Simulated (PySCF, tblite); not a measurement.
# C2H11O2PSi2: geometry, infrared bands and NMR shifts

Aim: predict the infrared bands and NMR shifts of C2H11O2PSi2 (`CCO[Si@@H](P)O[SiH3]`).

Computed with tblite 0.8.0 and PySCF 2.14.0, with density-fitted response routines of our own, on a single molecule in the gas phase. Atoms are numbered from 0 throughout.

### Step 1. Starting geometry

18 atoms, charge 0, multiplicity 1; geometry from: force field or distance geometry start.

Bonds of the start (Å): C0–C1 1.52, C1–O2 1.37, O2–Si3 1.72, Si3–P4 2.19, Si3–O5 1.70, O5–Si6 1.71, C0–H7 1.13, C0–H8 1.12, C0–H9 1.11, C1–H10 1.12, C1–H11 1.12, Si3–H12 1.47, P4–H13 1.45, P4–H14 1.43, Si6–H15 1.48, Si6–H16 1.47, Si6–H17 1.49.

### Step 2. Relaxing the molecule with GFN2-xTB

The job: settings as JSON, then the geometry in Å.

```
{"job": {"kind": "relax", "xc": "GFN2-xTB", "basis": "xTB"}, "charge": 0, "multiplicity": 1}
C     -2.968300    -0.986700    -0.048200
C     -1.565300    -0.406100     0.001900
O     -1.032300    -0.339400    -1.253000
Si     0.555800     0.302800    -1.345100
P      0.863600     1.995700     0.017300
O      1.730000    -0.918700    -1.222400
Si     3.071700    -0.528300    -0.243300
H     -3.654600    -0.388200     0.620100
H     -2.944200    -2.070300     0.252000
H     -3.330900    -0.927900    -1.099900
H     -1.668600     0.641600     0.392800
H     -1.001800    -1.052800     0.723100
H      0.657200     0.848500    -2.708600
H      0.729900     3.237900    -0.719500
H      0.070400     1.962200     1.207500
H      4.117600    -1.534600    -0.549200
H      3.621500     0.806600    -0.510400
H      2.739600    -0.636000     1.208600
```

On the command line:

```console
$ OMP_NUM_THREADS=1 python probes_run.py task.json out
```

This one command runs all jobs of the session in turn.

Log:

```text
step      E/eV     max force
  0    -655.62096    2.922
  1    -656.06320    1.929
  2    -656.37929    1.585
  3    -656.54275    1.413
  4    -656.75283    1.334
  5    -656.82546    0.796
  6    -656.87733    0.536
  7    -656.89392    0.381
  8    -656.91295    0.378
  9    -656.93146    0.472
 10    -656.95525    0.457
 11    -656.97989    0.455
 12    -657.00496    0.418
 13    -657.02618    0.401
 14    -657.04207    0.268
 15    -657.05686    0.340
 16    -657.07307    0.325
 17    -657.08765    0.310
 18    -657.10073    0.324
 19    -657.11276    0.236
 20    -657.12378    0.246
 21    -657.13383    0.210
 22    -657.14337    0.234
 23    -657.15108    0.186
 24    -657.15710    0.200
 25    -657.16307    0.192
 26    -657.17028    0.220
 27    -657.17977    0.331
 28    -657.19100    0.362
 29    -657.20172    0.252
 30    -657.21060    0.235
 31    -657.21924    0.226
 32    -657.22839    0.235
 33    -657.23624    0.201
 34    -657.24169    0.155
 35    -657.24509    0.136
 36    -657.24721    0.174
 37    -657.25092    0.159
 38    -657.25541    0.122
 39    -657.25897    0.108
 40    -657.26150    0.128
 41    -657.26409    0.146
 42    -657.26743    0.123
 43    -657.26959    0.112
 44    -657.27112    0.089
 45    -657.27259    0.080
 46    -657.27389    0.077
 47    -657.27481    0.074
 48    -657.27553    0.084
 49    -657.27611    0.059
 50    -657.27665    0.052
 51    -657.27730    0.064
 52    -657.27828    0.099
 53    -657.27999    0.135
 54    -657.28279    0.146
 55    -657.28653    0.149
 56    -657.28928    0.173
 57    -657.29089    0.210
 58    -657.29415    0.131
 59    -657.29631    0.114
 60    -657.29964    0.086
 61    -657.30266    0.106
 62    -657.30595    0.130
 63    -657.30884    0.206
 64    -657.31257    0.212
 65    -657.31777    0.133
 66    -657.32570    0.174
 67    -657.32996    0.215
 68    -657.33570    0.229
 69    -657.34093    0.198
 70    -657.34745    0.193
 71    -657.35054    0.333
 72    -657.35916    0.190
 73    -657.36518    0.164
 74    -657.37515    0.198
 75    -657.38197    0.255
 76    -657.38886    0.232
 77    -657.39884    0.201
 78    -657.40428    0.157
 79    -657.40776    0.223
 80    -657.41203    0.161
 81    -657.41715    0.129
 82    -657.42137    0.127
 83    -657.42350    0.119
 84    -657.42614    0.099
 85    -657.42871    0.108
 86    -657.43100    0.122
 87    -657.43279    0.114
 88    -657.43430    0.097
 89    -657.43559    0.104
 90    -657.43674    0.079
 91    -657.43767    0.068
 92    -657.43824    0.043
 93    -657.43859    0.039
 94    -657.43888    0.039
 95    -657.43919    0.029
 96    -657.43945    0.029
 97    -657.43963    0.032
 98    -657.43980    0.035
 99    -657.44005    0.038
100    -657.44045    0.048
101    -657.44095    0.046
102    -657.44143    0.043
103    -657.44182    0.041
104    -657.44220    0.045
105    -657.44266    0.057
106    -657.44322    0.051
107    -657.44377    0.045
108    -657.44425    0.050
109    -657.44470    0.060
110    -657.44513    0.061
111    -657.44556    0.048
112    -657.44599    0.055
113    -657.44657    0.048
114    -657.44718    0.056
115    -657.44801    0.056
116    -657.44865    0.065
117    -657.44912    0.057
118    -657.44935    0.088
119    -657.44971    0.037
120    -657.45003    0.028
121    -657.45032    0.043
122    -657.45059    0.056
123    -657.45083    0.041
124    -657.45100    0.020
125    -657.45106    0.017
126    -657.45110    0.022
127    -657.45114    0.014
128    -657.45118    0.012
129    -657.45121    0.012
130    -657.45124    0.018
131    -657.45128    0.019
132    -657.45132    0.015
133    -657.45136    0.013
134    -657.45139    0.013
135    -657.45142    0.016
136    -657.45148    0.025
137    -657.45155    0.030
138    -657.45166    0.032
139    -657.45180    0.027
140    -657.45192    0.026
141    -657.45202    0.023
142    -657.45209    0.017
143    -657.45214    0.015
144    -657.45218    0.013
145    -657.45221    0.016
146    -657.45225    0.020
147    -657.45229    0.020
148    -657.45234    0.018
149    -657.45239    0.016
150    -657.45243    0.015
151    -657.45246    0.015
152    -657.45251    0.013
153    -657.45256    0.017
154    -657.45261    0.016
155    -657.45266    0.015
156    -657.45268    0.011
157    -657.45270    0.008
```

Step by step: (not every step is listed)

```
step  energy from step 0 (eV)  largest force (eV/Å)
   0                   0.0000                2.9217
   1                  -0.4422                1.9289
   2                  -0.7583                1.5849
   3                  -0.9218                1.4130
   4                  -1.1319                1.3337
   5                  -1.2045                0.7959
   6                  -1.2564                0.5360
   7                  -1.2730                0.3814
   8                  -1.2920                0.3784
  22                  -1.5224                0.2339
  36                  -1.6263                0.1743
  50                  -1.6557                0.0519
  64                  -1.6916                0.2117
  78                  -1.7833                0.1570
  92                  -1.8173                0.0430
 106                  -1.8223                0.0509
 120                  -1.8291                0.0284
 134                  -1.8304                0.0134
 148                  -1.8314                0.0184
 152                  -1.8315                0.0135
 153                  -1.8316                0.0166
 154                  -1.8317                0.0163
 155                  -1.8317                0.0151
 156                  -1.8317                0.0114
 157                  -1.8317                0.0084
```

Close pairs (by a distance rule), those that changed most:

```csv
bond,before (Å),after (Å),change (Å)
O2–Si3,1.716,1.618,-0.097
Si3–O5,1.699,1.610,-0.088
O5–Si6,1.706,1.623,-0.083
P4–H13,1.450,1.381,-0.069
P4–H14,1.431,1.385,-0.046
Si3–P4,2.195,2.239,+0.044
C0–H7,1.130,1.087,-0.043
C0–H8,1.125,1.087,-0.038
```

The end geometry stands in the next job.

### Step 3. Harmonic vibrations with GFN2-xTB

The job: settings as JSON, then the geometry in Å.

```
{"job": {"kind": "ir", "xc": "GFN2-xTB", "basis": "xTB"}, "charge": 0, "multiplicity": 1}
C     -2.635530    -0.897990    -0.312642
C     -1.530243    -0.557138     0.675144
O     -0.262677    -0.639860     0.086304
Si     0.436383     0.481864    -0.847638
P      0.042129     2.495940     0.046888
O      2.024427     0.219524    -0.797574
Si     3.281085    -0.721915    -0.385918
H     -3.600563    -0.876759     0.186190
H     -2.469017    -1.889376    -0.725854
H     -2.637560    -0.177459    -1.126832
H     -1.684113     0.457565     1.070036
H     -1.534833    -1.262754     1.511964
H      0.063912     0.302543    -2.251918
H      0.788467     3.206815    -0.872206
H     -1.136703     2.711010    -0.647952
H      3.152293    -1.987062    -1.106133
H      4.422372     0.069354    -0.838428
H      3.271411    -0.927985     1.060153
```

Log:

```text
mode    cm-1     km/mol
  1       6.8      1.51
  2      32.4      0.43
  3      47.3      1.21
  4      54.5      1.17
  5      78.4      3.80
  6     110.8      3.72
  7     128.5      3.04
  8     156.6      4.70
  9     214.5      2.98
 10     252.1     22.81
 11     302.1      4.09
 12     428.1     16.48
 13     467.9     16.47
 14     589.4     10.73
 15     595.4     39.00
 16     629.9     36.62
 17     649.3    329.49
 18     679.2     44.97
 19     703.4      7.19
 20     740.5    276.50
 21     760.9    225.81
 22     771.8     24.97
 23     784.8    354.58
 24     820.1    369.87
 25     835.1      4.44
 26     982.4     36.96
 27    1089.5     20.61
 28    1095.6    725.16
 29    1143.7     51.09
 30    1145.1     13.74
 31    1160.5    139.33
 32    1263.8      5.13
 33    1338.4      6.32
 34    1397.0     11.05
 35    1477.0      0.59
 36    1477.7      3.84
 37    1494.0      2.02
 38    2224.8    191.55
 39    2257.9    425.37
 40    2268.2    351.56
 41    2282.1     71.13
 42    2299.5    134.44
 43    2393.9    145.69
 44    2866.7     58.72
 45    2940.4     30.01
 46    3040.9     32.21
 47    3046.4     19.63
 48    3048.5     23.62
```

Which atoms move in the most intense modes:

| cm⁻¹ | km/mol | atoms |
| --- | --- | --- |
| 649 | 329.5 | H12 66 %, Si3 10 % |
| 740 | 276.5 | H12 39 %, H14 17 %, Si3 15 %, O2 12 % |
| 761 | 225.8 | H16 60 %, H15 18 %, H17 15 % |
| 785 | 354.6 | H15 25 %, H17 24 %, Si3 15 % |
| 820 | 369.9 | H16 25 %, H15 22 %, H17 21 %, Si6 15 % |
| 1096 | 725.2 | O5 72 %, Si3 13 % |
| 2258 | 425.4 | H15 67 %, H17 27 % |
| 2268 | 351.6 | H16 47 %, H17 39 % |

### Step 4. NMR shieldings: PBE0/pcSseg-1

Same as in step 3 but for these lines:

```diff
@@ -1,2 +1,2 @@
-{"job": {"kind": "ir", "xc": "GFN2-xTB", "basis": "xTB"}, "charge": 0, "multiplicity": 1}
+{"job": {"kind": "nmr", "xc": "PBE0", "basis": "pcSseg-1"}, "charge": 0, "multiplicity": 1}
 C     -2.635530    -0.897990    -0.312642
```

Level: GIAO PBE0/pcSseg-1 NMR shielding, non-relativistic, gas phase.

Log:

```text
coarse grid: 16040 points
cycle   1  E = -1152.7988971160  dE =  7.264e-01  |g| = 9.712e-01  |ddm| = 3.742e+00
cycle   2  E = -1152.5332243357  dE =  2.657e-01  |g| = 1.533e+00  |ddm| = 2.029e+00
cycle   3  E = -1152.9643415416  dE = -4.311e-01  |g| = 1.029e-01  |ddm| = 1.433e+00
cycle   4  E = -1152.9662367256  dE = -1.895e-03  |g| = 4.553e-02  |ddm| = 1.323e-01
cycle   5  E = -1152.9667290165  dE = -4.923e-04  |g| = 7.290e-03  |ddm| = 4.462e-02
cycle   6  E = -1152.9667372093  dE = -8.193e-06  |g| = 3.613e-03  |ddm| = 8.572e-03
cycle   7  E = -1152.9667394295  dE = -2.220e-06  |g| = 7.833e-04  |ddm| = 3.168e-03
final grid: 139704 points
cycle   8  E = -1153.0276231826  dE = -2.056e-05  |g| = 1.109e-02  |ddm| = 2.258e-02
cycle   9  E = -1153.0276002024  dE =  2.298e-05  |g| = 1.592e-02  |ddm| = 1.715e-02
cycle  10  E = -1153.0276454712  dE = -4.527e-05  |g| = 1.206e-03  |ddm| = 1.073e-02
cycle  11  E = -1153.0276457963  dE = -3.251e-07  |g| = 1.470e-04  |ddm| = 1.286e-03
cycle  12  E = -1153.0276458010  dE = -4.753e-09  |g| = 4.396e-05  |ddm| = 1.765e-04
cycle  13  E = -1153.0276458014  dE = -3.745e-10  |g| = 1.870e-05  |ddm| = 5.952e-05
converged SCF energy = -1153.0276458014

GIAO shielding tensors (ppm)
atom      isotropic    diamagn.    paramagn.     s11        s22        s33       span
  0 C      165.567     249.455     -83.888    149.153    163.332    184.214     35.061
  1 C      124.326     243.302    -118.976     93.632    113.580    165.766     72.134
  2 O      262.167     402.138    -139.971    200.276    275.719    310.506    110.230
  3 Si     366.804     882.558    -515.753    333.687    374.326    392.401     58.714
  4 P      603.859     969.643    -365.784    550.875    620.895    639.807     88.932
  5 O      292.109     401.179    -109.070    240.588    288.250    347.489    106.902
  6 Si     391.769     880.030    -488.262    358.001    359.158    458.147    100.146
  7 H       30.731      27.961       2.770     26.920     27.423     37.849     10.930
  8 H       30.135      29.789       0.346     26.649     28.179     35.579      8.930
  9 H       30.628      31.134      -0.506     26.370     30.811     34.703      8.334
 10 H       27.839      32.124      -4.285     23.019     29.466     31.031      8.012
 11 H       27.578      30.295      -2.717     22.313     27.214     33.207     10.894
 12 H       25.857      31.466      -5.609     22.836     23.618     31.118      8.282
 13 H       30.687      30.732      -0.045     25.548     27.813     38.700     13.152
 14 H       30.704      31.736      -1.031     25.225     28.615     38.272     13.047
 15 H       26.593      29.602      -3.008     23.041     25.034     31.705      8.664
 16 H       26.677      28.393      -1.716     22.887     25.014     32.130      9.242
 17 H       26.556      30.253      -3.697     22.907     25.400     31.361      8.454
```

Wall time 30 s (1 thread of Arm Neoverse V1, shared host); peak memory 0.87 GiB.

Shifts follow as δ = σ(reference) − σ, with reference shieldings (ppm) from runs at the same level and on the same kind of geometry: 1H TMS 31.72, 13C TMS 186.9, 29Si TMS 349.2, 17O H2O 336.1, 31P H3PO4 318.4. The references are single molecules in the gas phase, so shifts against H2O, NH3 or PH3 are not on the usual liquid scales. Atoms listed in one row are averaged.

```
        atoms                             environment  σ (ppm)  δ (ppm)  δ scaled to CDCl3
           C1                     sp3 CH2 bonded to O    124.3     62.6               59.2
           C0                           methyl carbon    165.6     21.4               18.9
          H12  hydrogen on a silicon bonded to 2 O, P    25.86     5.86                  –
H15, H16, H17       hydrogen on a silicon bonded to O    26.61     5.11                  –
          H11      hydrogen on an sp3 CH2 bonded to O    27.58     4.14               4.01
          H10      hydrogen on an sp3 CH2 bonded to O    27.84     3.88               3.76
   H7, H8, H9             hydrogen on a methyl carbon    30.50     1.22               1.25
     H13, H14   hydrogen on a phosphorus bonded to Si    30.70     1.02                  –
           O2                  oxygen bonded to C, Si    262.2     73.9                  –
           O5                   oxygen bonded to 2 Si    292.1     44.0                  –
          Si3             silicon bonded to 2 O, P, H    366.8    -17.6                  –
          Si6                silicon bonded to O, 3 H    391.8    -42.6                  –
           P4            phosphorus bonded to Si, 2 H    603.9   -285.5                  –
```

The scaled column applies a straight-line fit of computed shieldings to shifts measured in CDCl3 (root-mean-square error 0.16 ppm for H, 1.9 ppm for C).

Charges from the same density, by scheme (e):

```
atoms  Mulliken    IAO  Hirshfeld  ESP fit
   C0     -0.31  -0.43      -0.12    -0.19
   C1      0.02  -0.04       0.01     0.33
   O2     -0.62  -0.65      -0.23    -0.41
  Si3      0.97   1.18       0.41     0.49
   P4     -0.30  -0.16      -0.03    -0.39
   O5     -0.72  -0.89      -0.30    -0.32
  Si6      0.74   0.89       0.40     0.59
```

Mayer bond orders: C0–C1 1.06, C1–O2 0.89, O2–Si3 0.98, Si3–P4 0.94, Si3–O5 0.98, O5–Si6 0.90.

### Step 5. What came out

| quantity | value |
| --- | --- |
| strongest single infrared mode (GFN2-xTB) | 1096 cm⁻¹, 725 km/mol |
| zero-point energy (GFN2-xTB) | 78.0 kcal/mol |
| 13C shifts against TMS (PBE0/pcSseg-1) | 62.6, 21.4 ppm |
| 1H shifts against TMS (PBE0/pcSseg-1) | 5.86, 5.11, 4.14, 3.88, 1.22, 1.02 ppm |
| 17O shifts against H2O (PBE0/pcSseg-1) | 73.9, 44.0 ppm |
| 29Si shifts against TMS (PBE0/pcSseg-1) | -17.6, -42.6 ppm |
| 31P shifts against H3PO4 (PBE0/pcSseg-1) | -285.5 ppm |

In words: The optimisation took 157 steps and gained 1.832 eV; among the bonded pairs, O2–Si3 changed most, from 1.716 to 1.618 Å. All 48 modes are real, so the xTB geometry is a minimum. The strongest single mode, at 1096 cm⁻¹, moves mainly O5. Unscaled tight-binding wavenumbers are off by several per cent, some by more. Its intensities can rank the bands wrongly. The most deshielded carbon is C1 (sp3 CH2 bonded to O), at 62.6 ppm: deshielded by the electronegative neighbour.
